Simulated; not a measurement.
# Sc3SbP2: a trial structure relaxed

The task: take a trial cell of Sc3SbP2 to zero force and stress.

Program: an electronic-structure code. Level of theory: DFT PBE, scalar-relativistic, plane waves, PAW. These are calculated values, not measurements.

### 1 The system as given

The structure is hexagonal, space group P-6m2 (No. 187). The conventional cell has a = 4.550 Å, b = 4.550 Å, c = 8.397 Å, α = 90.00°, β = 90.00°, γ = 120.00°. Around Sc (site symmetry -6m2) lie 3 Sb at 2.63 Å. Sc (site symmetry 3m) is surrounded by 1 P at 2.09 Å. Around Sb (site symmetry -6m2) lie 3 Sc at 2.63 Å. P (site symmetry -6m2) has 3 P at 2.63 Å as nearest neighbours. P (site symmetry -6m2) is surrounded by 2 Sc at 2.09 Å.

Coordinates:

```cif
data_structure
_symmetry_space_group_name_H-M 'P 1'
_symmetry_Int_Tables_number 1
_cell_length_a 4.5496
_cell_length_b 4.5496
_cell_length_c 8.3965
_cell_angle_alpha 90.000
_cell_angle_beta 90.000
_cell_angle_gamma 120.000
_cell_volume 150.51
loop_
_atom_site_label
_atom_site_type_symbol
_atom_site_fract_x
_atom_site_fract_y
_atom_site_fract_z
_atom_site_occupancy
Sc1 Sc 0.33333 0.66667 0.00000 1
Sc2 Sc 0.00000 0.00000 0.25119 1
Sc3 Sc 0.00000 0.00000 0.74881 1
Sb1 Sb 0.66667 0.33333 0.00000 1
P1 P 0.66667 0.33333 0.50000 1
P2 P 0.00000 0.00000 0.50000 1
```

A structure generator made this guess: random cell by space group and Wyckoff sites (P-6m2, No. 187). The dimensions are guesses.

### 2 The guess as it stands, on a coarse mesh

input.yaml reads:

```yaml
crystal:
  lattice:
    - [4.54957495, 0.0, 0.0]
    - [-2.27478747, 3.94004748, 0.0]
    - [0.0, 0.0, 8.39654227]
  atoms:
    - { symbol: Sc, position: [0.33333333, 0.66666667, 0.0] }
    - { symbol: Sc, position: [0.0, 0.0, 0.2511898] }
    - { symbol: Sc, position: [0.0, 0.0, 0.7488102] }
    - { symbol: Sb, position: [0.66666667, 0.33333333, 0.0] }
    - { symbol: P, position: [0.66666667, 0.33333333, 0.5] }
    - { symbol: P, position: [0.0, 0.0, 0.5] }
basis:
  ecutwfc: 420
kpoints:
  mp_grid: { grid: [6, 6, 2] }
hamiltonian:
  xc: pbe
scf:
  occupations: { method: gaussian, width: 0.1 }
  lower_state_search: "off"
output:
  forces: true
  stress: true
  eigenvalues: true
```

On the command line:

```sh
$ dft run input.yaml --threads 1 --pin off --max-ram 2560MiB --backend cpu --events-out ev --progress --plain --runs-dir out
```

Log (excerpt; [...] marks lines left out):

```text
Warning: RAYON_NUM_THREADS=1 ignored (pool sized by the plan → 1); use --threads N
[...]
Pseudopotentials: kind: paw
Pseudopotential: Sc, paw, valence charge 11, recommended cutoff 420 eV (normal), Sc.paw
Pseudopotential: Sb, paw, valence charge 15, recommended cutoff 420 eV (normal), Sb.paw
Pseudopotential: P, paw, valence charge 5, recommended cutoff 420 eV (normal), P.paw
Functional definition: PBE
[...]
Crystal: 6 atoms, lattice volume = 150.513 Å³
Basis set: ecut = 420 eV, 2963 PW (Γ), exchange–correlation on 64×64×120 points (8 copies of the dense FFT grid, shifted against one another)
Bands: 35, of which v1, the nominal top of the filled ones, is band 29 counted from 1 (28 counted from 0)
Symmetry: 12 space group operations
[...]
SCF converged after 8 iterations
Free energy (F): -14401.103190 eV
[...]
E sigma→0 (E₀):  -14401.089934 eV
Entropy (-TS):   -0.026512 eV (-4.419 meV/atom)
Fermi energy:    8.329536 eV
[...]
--- Forces (eV/Å), atoms counted from 1 ---
  atom   1  Sc     0.00000000    -0.00000000     0.00000000
  atom   2  Sc    -0.00000000     0.00000000    -6.15829277
  atom   3  Sc    -0.00000000     0.00000000     6.15829277
  atom   4  Sb     0.00000000     0.00000000     0.00000000
  atom   5  P      0.00000000     0.00000000     0.00000000
  atom   6  P     -0.00000000    -0.00000000     0.00000000
[...]
--- Stress (GPa, compression-positive) ---
        1.025651       0.000000       0.000000
        0.000000       1.025651       0.000000
        0.000000       0.000000      26.850673
  P = ⅓ Tr σ = 9.6340 GPa (96.340 kbar)
--- Band table (eV; the first three rows and the last of 14) ---
[...]
```

Wall time 7.6 s (1 thread of Intel Xeon at 2.70GHz, shared host); peak memory 0.41 GiB.

Read-out: pressure 9.6 GPa, largest force 6.16 eV/Å, gap on this mesh none (metal). A guess like this is first relaxed loosely on the coarse mesh.

(Continued in part 2 of 3.)
